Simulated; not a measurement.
# KCaF3: the cost of one run

Program: an electronic-structure code. Level of theory: DFT LDA, with the methods named in each step. These are calculated values, not measurements.

### Step 1. Starting point

It takes space group Pm-3m (No. 221, cubic). Conventional cell: a = 4.482 Å, b = 4.482 Å, c = 4.482 Å, α = 90.00°, β = 90.00°, γ = 90.00°. K (site symmetry m-3m) has 12 F at 3.17 Å as nearest neighbours. Ca (site symmetry m-3m) is surrounded by 6 F at 2.24 Å. F (site symmetry 4/mmm) is surrounded by 2 Ca at 2.24 Å and 4 K at 3.17 Å.

Coordinates:

```
K Ca F
1.0
     4.48173    0.00000    0.00000
     0.00000    4.48173    0.00000
     0.00000    0.00000    4.48173
K Ca F
1 1 3
Direct
  0.50000 0.50000 0.50000
  0.00000 0.00000 0.00000
  0.00000 0.50000 0.00000
  0.00000 0.00000 0.50000
  0.50000 0.00000 0.00000
```

Atoms are numbered in the order of the input: K1, Ca2, F3, F4, F5.

### Step 2. Product relaxed, PAW

File input.yaml:

```yaml
crystal:
  lattice:
    - [4.481726, 0.0, 0.0]
    - [0.0, 4.481726, 0.0]
    - [0.0, 0.0, 4.481726]
  atoms:
    - { symbol: K, position: [0.5, 0.5, 0.5] }
    - { symbol: Ca, position: [0.0, 0.0, 0.0] }
    - { symbol: F, position: [0.0, 0.5, 0.0] }
    - { symbol: F, position: [0.0, 0.0, 0.5] }
    - { symbol: F, position: [0.5, 0.0, 0.0] }
kpoints:
  mp_grid: { grid: [5, 5, 5] }
scf:
  occupations: { method: fermi_dirac, width: 0.02 }
hamiltonian:
  xc: lda
  pseudopotentials: { kind: paw }
output:
  forces: true
  stress: true
  eigenvalues: true
relax:
  f_tol: 0.005
  max_steps: 50
  cell: {}
```

The run is started by

```
dft run input.yaml --threads 2 --pin off --max-ram 5120MiB --backend cpu --events-out ev --progress --plain --runs-dir out
```

Q: Estimate wall time and peak memory on 2 threads of Arm Neoverse V2, shared host.

About 4.5 s, with a peak of 0.32 GiB.
